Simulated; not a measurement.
# Ru(0001): molecular dynamics

The plan is to see how the atoms of the slab or sheet move when hot. The start is relaxed first. Runs: 90 steps of 3 fs under a Langevin thermostat at 500 K; 170 steps of 3 fs under a Langevin thermostat at 750 K. The slab cell is 2×3, 4 layers thick.

All numbers below are computed with an electronic-structure code (DFT PBE+D3(BJ), plane waves, PAW, scalar-relativistic, no spin polarisation).

## (1) The structure to begin with

The cell holds 24 atoms (Ru24): a = 5.400 Å, b = 8.100 Å, c = 19.415 Å, α = 90.00°, β = 90.00°, γ = 60.00°.

The coordinates stand in the first input below.

## (2) Preparing the start

The input, input.yaml:

```yaml
crystal:
  lattice:
    - [5.4, 0.0, 0.0]
    - [4.05, 7.014806, 0.0]
    - [0.0, 0.0, 19.4152]
  atoms:
    - { symbol: Ru, position: [-0.1666667, 0.2222222, 0.051506] }
    - { symbol: Ru, position: [0.3333333, 0.2222222, 0.051506] }
    - { symbol: Ru, position: [-0.1666667, 0.5555556, 0.051506] }
    - { symbol: Ru, position: [0.3333333, 0.5555556, 0.051506] }
    - { symbol: Ru, position: [-0.1666667, 0.8888889, 0.051506] }
    - { symbol: Ru, position: [0.3333333, 0.8888889, 0.051506] }
    - { symbol: Ru, position: [0.0, 0.0, 0.1616465] }
    - { symbol: Ru, position: [0.5, 0.0, 0.1616465] }
    - { symbol: Ru, position: [0.0, 0.3333333, 0.1616465] }
    - { symbol: Ru, position: [0.5, 0.3333333, 0.1616465] }
    - { symbol: Ru, position: [0.0, 0.6666667, 0.1616465] }
    - { symbol: Ru, position: [0.5, 0.6666667, 0.1616465] }
    - { symbol: Ru, position: [-0.1666667, 0.2222222, 0.2717871] }
    - { symbol: Ru, position: [0.3333333, 0.2222222, 0.2717871] }
    - { symbol: Ru, position: [-0.1666667, 0.5555556, 0.2717871] }
    - { symbol: Ru, position: [0.3333333, 0.5555556, 0.2717871] }
    - { symbol: Ru, position: [-0.1666667, 0.8888889, 0.2717871] }
    - { symbol: Ru, position: [0.3333333, 0.8888889, 0.2717871] }
    - { symbol: Ru, position: [0.0, 0.0, 0.3819276] }
    - { symbol: Ru, position: [0.5, 0.0, 0.3819276] }
    - { symbol: Ru, position: [0.0, 0.3333333, 0.3819276] }
    - { symbol: Ru, position: [0.5, 0.3333333, 0.3819276] }
    - { symbol: Ru, position: [0.0, 0.6666667, 0.3819276] }
    - { symbol: Ru, position: [0.5, 0.6666667, 0.3819276] }
basis:
  ecutwfc: 420.0
kpoints:
  mp_grid: { grid: [3, 2, 1] }
hamiltonian:
  xc: pbe
  dispersion: d3bj
scf:
  occupations: { method: fermi_dirac, width: 0.15 }
  lower_state_search: "off"
relax:
  f_tol: 0.08
  max_steps: 25
  adjacent_minimum: "off"
  constraints: [{ sites: [0, 1, 2, 3, 4, 5] }]
output:
  write_density: true
  write_potential: true
  elf: true
  volumetric_format: npy
```

The run is started by

```console
$ dft run input.yaml --threads 4 --pin off --max-ram 10240MiB --backend cpu --events-out ev --progress --plain --runs-dir out
```

Log, cut to the lines that bear on the results:

```text
Warning: crystal.symmetry: narrowed to the stabiliser of the relax constraints — unitary ops 12 → 6; lowered at sites 0, 1, 2, 3, 4, 5, 18, 19, 20, 21, 22, 23 (the operations that carried what is held of a site onto what its image site leaves free; the constrained walk keeps no symmetry [...]
Warning: RAYON_NUM_THREADS=4 ignored (pool sized by the plan → 4); use --threads N
band count auto-derived: 238 (N_el = 384.0; filled up to band 192; 231 by the electrons, moments and atoms)
[...]
Pseudopotentials: kind: paw
Pseudopotential: Ru, paw, valence charge 16, recommended cutoff 420 eV (normal), Ru.paw
Functional definition: PBE
[...]
Crystal: 24 atoms, lattice volume = 735.447 Å³
Basis set: ecut = 420 eV, 14323 PW (Γ), exchange–correlation on 80×120×270 points (8 copies of the dense FFT grid, shifted against one another)
Bands: 238, of which v1, the nominal top of the filled ones, is band 192 counted from 1 (191 counted from 0)
Symmetry: 6 space group operations
k-points: 4 of 6 (time reversal used)
[...]
SCF iter   1: F=—  HF=-141087.534054 eV  |F-HF|=—  |Δ(HF+E_count)|=         —  Δρ=8.78e-3  dr2=3.03e0  ethr=1.77e-3  ⟨swp⟩=7.2  Hψ=3730  notcnv=0  defer=3
[...]
relax step   1: F+E_penalty+E_count = -141087.49951128 eV  Δ(F+E_penalty+E_count) = +0.000e0 eV  max|allowed force component| = 6.903e-1 eV/Å  Δτ_max = 0.0000 Å  (6 SCF iters, dr2 threshold 1.00e-4 eV, accepted)
[...]
relax step   3: F+E_penalty+E_count = -141087.80479482 eV  Δ(F+E_penalty+E_count) = -3.918e-2 eV  max|allowed force component| = 1.832e-2 eV/Å  Δτ_max = 0.0489 Å  (6 SCF iters, dr2 threshold 7.31e-6 eV, accepted)
[...]
relax step   4: F+E_penalty+E_count = -141087.80479645 eV  Δ(F+E_penalty+E_count) = -1.633e-6 eV  max|allowed force component| = 1.824e-2 eV/Å  Δτ_max = 0.0000 Å  (4 SCF iters, accepted)
NSCF: frozen V_eff on 4 k-points
[...]
WARN: The output density's exchange-correlation potential varies sharply where the density is thin. Do not read a vacuum level from v_tot or v_xc, or from such a field of the output density. On a cell that repeats whose density bears no net charge and no dipole along the vacuum's axis use [...]
Free energy (F): -141087.804796 eV
[...]
E sigma→0 (E₀):  -141086.840768 eV
Entropy (-TS):   -1.928056 eV (-80.336 meV/atom)
Fermi energy:    7.730936 eV
[...]
--- Forces (eV/Å), atoms counted from 1 ---
  atom   1  Ru    -0.00000016    -0.00000029     0.01056749
  atom   2  Ru    -0.00000016    -0.00000029     0.01056749
  atom   3  Ru    -0.00000016    -0.00000029     0.01056749
  atom   4  Ru    -0.00000016    -0.00000029     0.01056749
  atom   5  Ru    -0.00000016    -0.00000029     0.01056749
  atom   6  Ru    -0.00000016    -0.00000029     0.01056749
  atom   7  Ru     0.00000018     0.00000070    -0.01823963
  atom   8  Ru     0.00000018     0.00000070    -0.01823963
[...]
--- Band table (eV) ---
```

## (3) More of the same log: start relaxed

Output, continued, cut to the lines that bear on the results:

```text
[...]
--- Relaxed structure (4 steps of the walk, 4 accepted, 0 SCFs on fresh bases) ---
  F+E_penalty+E_count = -141087.80479645 eV   max|allowed force component| = 1.824e-2 eV/Å
  atoms:
    - { symbol: Ru, position: [-0.16666668333333337, 0.2222222277777778, 0.051506] }
    - { symbol: Ru, position: [0.33333331666666666, 0.2222222277777778, 0.051506] }
    - { symbol: Ru, position: [-0.16666668333333343, 0.5555555611111112, 0.051506] }
    - { symbol: Ru, position: [0.33333331666666655, 0.5555555611111112, 0.051506] }
    - { symbol: Ru, position: [-0.16666668333333345, 0.8888888944444445, 0.051506] }
    - { symbol: Ru, position: [0.33333331666666666, 0.8888888944444445, 0.051506] }
    - { symbol: Ru, position: [-1.5645557505855532e-8, -3.9111489649930644e-9, 0.15816963876411794] }
    - { symbol: Ru, position: [0.4999999843544426, -3.911148964993068e-9, 0.15816963876411794] }
[...]
    - { symbol: Ru, position: [0.333333309231981, 0.22222223213523618, 0.2678038647170017] }
    - { symbol: Ru, position: [-0.16666669076801896, 0.5555555654685694, 0.2678038647170017] }
    - { symbol: Ru, position: [0.333333309231981, 0.5555555654685694, 0.2678038647170017] }
    - { symbol: Ru, position: [-0.166666690768019, 0.8888888988019028, 0.2678038647170017] }
    - { symbol: Ru, position: [0.3333333092319811, 0.8888888988019028, 0.2678038647170017] }
    - { symbol: Ru, position: [-3.2052944375491444e-8, 1.4541756873495997e-8, 0.37433375715848244] }
    - { symbol: Ru, position: [0.49999996794705565, 1.4541756873495999e-8, 0.37433375715848244] }
    - { symbol: Ru, position: [-3.2052944382021664e-8, 0.3333333478750902, 0.37433375715848244] }
    - { symbol: Ru, position: [0.4999999679470556, 0.3333333478750902, 0.37433375715848244] }
    - { symbol: Ru, position: [-3.205294446528839e-8, 0.6666666812084235, 0.37433375715848244] }
    - { symbol: Ru, position: [0.4999999679470557, 0.6666666812084235, 0.37433375715848244] }
```

It took 57 s on 4 threads of Intel Xeon Platinum 8488C (Sapphire Rapids), shared host; peak memory 3.6 GiB.

Relaxation path:

| step | energy from step 1 (eV/cell) | largest force component (eV/Å) |
| --- | --- | --- |
| 1 | 0.0000 | 0.6903 |
| 2 | -0.2661 | 0.3421 |
| 3 | -0.3053 | 0.0183 |
| 4 | -0.3053 | 0.0182 |

Step 1 is the start. Step 4 solves the same geometry again. 6 atoms are held fixed.

The largest move, 0.15 Å, is shared by several atoms, Ru21 among them.

## (4) Run 1

90 steps of 3 fs under a Langevin thermostat at 500 K, from the relaxed start.

The input, input.yaml:

```yaml
crystal:
  lattice:
    - [5.4, 0.0, 0.0]
    - [4.05, 7.014806, 0.0]
    - [0.0, 0.0, 19.4152]
  atoms:
    - { symbol: Ru, position: [-0.16666668, 0.22222223, 0.051506] }
    - { symbol: Ru, position: [0.33333332, 0.22222223, 0.051506] }
    - { symbol: Ru, position: [-0.16666668, 0.55555556, 0.051506] }
    - { symbol: Ru, position: [0.33333332, 0.55555556, 0.051506] }
    - { symbol: Ru, position: [-0.16666668, 0.88888889, 0.051506] }
    - { symbol: Ru, position: [0.33333332, 0.88888889, 0.051506] }
    - { symbol: Ru, position: [-2.0e-08, 0.0, 0.15816964] }
    - { symbol: Ru, position: [0.49999998, 0.0, 0.15816964] }
    - { symbol: Ru, position: [-2.0e-08, 0.33333333, 0.15816964] }
    - { symbol: Ru, position: [0.49999998, 0.33333333, 0.15816964] }
    - { symbol: Ru, position: [-2.0e-08, 0.66666666, 0.15816964] }
    - { symbol: Ru, position: [0.49999998, 0.66666666, 0.15816964] }
    - { symbol: Ru, position: [-0.16666669, 0.22222223, 0.26780386] }
    - { symbol: Ru, position: [0.33333331, 0.22222223, 0.26780386] }
    - { symbol: Ru, position: [-0.16666669, 0.55555557, 0.26780386] }
    - { symbol: Ru, position: [0.33333331, 0.55555557, 0.26780386] }
    - { symbol: Ru, position: [-0.16666669, 0.8888889, 0.26780386] }
    - { symbol: Ru, position: [0.33333331, 0.8888889, 0.26780386] }
    - { symbol: Ru, position: [-3.0e-08, 1.0e-08, 0.37433376] }
    - { symbol: Ru, position: [0.49999997, 1.0e-08, 0.37433376] }
    - { symbol: Ru, position: [-3.0e-08, 0.33333335, 0.37433376] }
    - { symbol: Ru, position: [0.49999997, 0.33333335, 0.37433376] }
    - { symbol: Ru, position: [-3.0e-08, 0.66666668, 0.37433376] }
    - { symbol: Ru, position: [0.49999997, 0.66666668, 0.37433376] }
basis:
  ecutwfc: 420.0
kpoints:
  mp_grid: { grid: [3, 2, 1] }
hamiltonian:
  xc: pbe
  dispersion: d3bj
scf:
  occupations: { method: fermi_dirac, width: 0.15 }
  lower_state_search: "off"
md:
  timestep: 3
  n_steps: 90
  ensemble: nvt_langevin
  temperature: 500.0
  initial_velocities: maxwell_boltzmann
  seed: 261674
  friction: 0.005
  constraints: [{ sites: [0, 1, 2, 3, 4, 5] }]
```

The run is started by

```console
$ dft run input.yaml --threads 4 --pin off --max-ram 10240MiB --backend cpu --events-out ev --progress --plain --runs-dir out
```

Log, cut to the lines that bear on the results:

```text
Warning: md: disabling space-group detection — thermal motion breaks the input geometry's symmetry, so no spatial operation reduces the k-mesh or symmetrises the density; time reversal is kept, so that k and −k are solved as one point where they differ and the mesh holds both, and exact [...]
Warning: RAYON_NUM_THREADS=4 ignored (pool sized by the plan → 4); use --threads N
band count auto-derived: 237 (N_el = 384.0; filled up to band 192; 231 by the electrons, moments and atoms)
[...]
Pseudopotentials: kind: paw
Pseudopotential: Ru, paw, valence charge 16, recommended cutoff 420 eV (normal), Ru.paw
Functional definition: PBE
[...]
Crystal: 24 atoms, lattice volume = 735.447 Å³
Basis set: ecut = 420 eV, 14323 PW (Γ), exchange–correlation on 80×120×270 points (8 copies of the dense FFT grid, shifted against one another)
Bands: 237, of which v1, the nominal top of the filled ones, is band 192 counted from 1 (191 counted from 0)
Symmetry: 1 space group operations
k-points: 4 of 6 (time reversal used)
[...]
SCF iter   1: F=—  HF=-141087.908649 eV  |F-HF|=—  |Δ(HF+E_count)|=         —  Δρ=1.02e-2  dr2=4.65e0  ethr=1.77e-3  ⟨swp⟩=7.2  Hψ=3745  notcnv=0
[...]
md step     0: t =     0.00 fs  T =   500.0 K  F+E_penalty+E_count = -141087.80479647 eV  E_kin = 1.163340 eV  (9 SCF iters)
[...]
md step     5: t =    15.00 fs  T =   390.8 K  F+E_penalty+E_count = -141087.56262460 eV  E_kin = 0.909339 eV  (5 SCF iters, 7 dispersion substeps)
[...]
md step    10: t =    30.00 fs  T =   176.6 K  F+E_penalty+E_count = -141087.09211657 eV  E_kin = 0.410790 eV  (7 SCF iters, 7 dispersion substeps)
[...]
md step    15: t =    45.00 fs  T =   152.1 K  F+E_penalty+E_count = -141086.85420843 eV  E_kin = 0.353832 eV  (5 SCF iters, 7 dispersion substeps)
[...]
md step    20: t =    60.00 fs  T =   242.1 K  F+E_penalty+E_count = -141086.92939386 eV  E_kin = 0.563247 eV  (7 SCF iters, 7 dispersion substeps)
md step    21: t =    63.00 fs  T =   274.8 K  F+E_penalty+E_count = -141086.96726568 eV  E_kin = 0.639352 eV  (5 SCF iters, 7 dispersion substeps)
md step    22: t =    66.00 fs  T =   286.5 K  F+E_penalty+E_count = -141087.00408630 eV  E_kin = 0.666636 eV  (5 SCF iters, 7 dispersion substeps)
```

## (5) The output, continued: dynamics from the start

The log, continued, cut to the lines that bear on the results:

```text
md step    23: t =    69.00 fs  T =   302.9 K  F+E_penalty+E_count = -141087.03659405 eV  E_kin = 0.704734 eV  (5 SCF iters, 7 dispersion substeps)
[...]
md step    40: t =   120.00 fs  T =   312.1 K  F+E_penalty+E_count = -141087.05000384 eV  E_kin = 0.726052 eV  (7 SCF iters, 7 dispersion substeps)
[...]
md step    57: t =   171.00 fs  T =   258.1 K  F+E_penalty+E_count = -141086.85128374 eV  E_kin = 0.600496 eV  (5 SCF iters, 7 dispersion substeps)
[...]
md step    74: t =   222.00 fs  T =   479.9 K  F+E_penalty+E_count = -141087.15385780 eV  E_kin = 1.116672 eV  (5 SCF iters, 7 dispersion substeps)
[...]
md step    89: t =   267.00 fs  T =   339.1 K  F+E_penalty+E_count = -141087.03118168 eV  E_kin = 0.789058 eV  (5 SCF iters, 7 dispersion substeps)
[...]
md step    90: t =   270.00 fs  T =   352.4 K  F+E_penalty+E_count = -141087.05162883 eV  E_kin = 0.819975 eV  (7 SCF iters, 7 dispersion substeps)
SCF converged after 7 iterations
Free energy (F): -141087.051629 eV
[...]
E sigma→0 (E₀):  -141086.084303 eV
Entropy (-TS):   -1.934652 eV (-80.610 meV/atom)
Fermi energy:    7.723685 eV
[...]
--- Forces (eV/Å), atoms counted from 1 ---
  atom   1  Ru    -0.26746239     0.00990957     0.26856927
  atom   2  Ru    -0.29018877    -0.03587832     0.35209301
  atom   3  Ru    -0.12198259    -0.13847073     0.41263271
  atom   4  Ru     0.05840766    -0.13020137    -0.31848362
  atom   5  Ru    -0.16070669    -0.17776431     0.00361319
  atom   6  Ru    -0.03582047    -0.06776298     0.05617137
  atom   7  Ru    -0.11062541     0.04682786     0.41950560
  atom   8  Ru    -0.50548475     0.71659964    -0.28160449
[...]
--- MD trajectory: 90 steps, t = 0.0 → 270.0 fs ---
  final state: T = 352.4 K   F+E_penalty+E_count = -141087.05162883 eV   E_kin = 0.819975 eV
```

Wall time 19 min (4 threads of Intel Xeon Platinum 8488C (Sapphire Rapids), shared host); peak memory 3 GiB.

## (6) The trajectory

The trajectory, every 4 steps (energies from step 0); msd is the mean square displacement from the start, of the atoms that may move:

| time (fs) | T (K) | potential energy change (meV/atom) | msd Ru (Å²) |
| --- | --- | --- | --- |
| 0.0 | 500 | 0.0 | 0.000 |
| 12.0 | 424 | 6.7 | 0.002 |
| 24.0 | 281 | 22.4 | 0.005 |
| 36.0 | 153 | 35.3 | 0.009 |
| 48.0 | 137 | 40.0 | 0.011 |
| 60.0 | 242 | 36.5 | 0.012 |
| 72.0 | 309 | 30.7 | 0.012 |
| 84.0 | 346 | 27.6 | 0.011 |
| 96.0 | 338 | 29.8 | 0.010 |
| 108.0 | 313 | 32.6 | 0.010 |
| 120.0 | 312 | 31.4 | 0.010 |
| 132.0 | 365 | 26.6 | 0.010 |
| 144.0 | 461 | 22.7 | 0.010 |
| 156.0 | 386 | 27.1 | 0.012 |
| 168.0 | 272 | 37.2 | 0.014 |
| 180.0 | 203 | 45.5 | 0.016 |
| 192.0 | 208 | 46.7 | 0.017 |
| 204.0 | 313 | 39.3 | 0.016 |
| 216.0 | 432 | 29.5 | 0.014 |
| 228.0 | 461 | 27.3 | 0.013 |
| 240.0 | 360 | 31.8 | 0.014 |
| 252.0 | 346 | 34.0 | 0.014 |
| 264.0 | 305 | 32.9 | 0.014 |
| 270.0 | 352 | 31.4 | 0.014 |

time (fs), T (K) and a bar:
```
      0.0        500 ##############################
     12.0        424 ########################
     24.0        281 ############
     36.0        153 #
     48.0        137 
     60.0        242 #########
     69.0        303 ##############
     81.0        316 ###############
     93.0        350 ##################
    105.0        315 ###############
    117.0        282 ############
    129.0        375 ####################
    141.0        450 ##########################
    153.0        423 ########################
    165.0        346 #################
    177.0        237 ########
    189.0        196 #####
    201.0        284 ############
    210.0        385 ####################
    222.0        480 ############################
    234.0        384 ####################
    246.0        333 ################
    258.0        311 ##############
    270.0        352 ##################
```

[end of part 1 of 2]
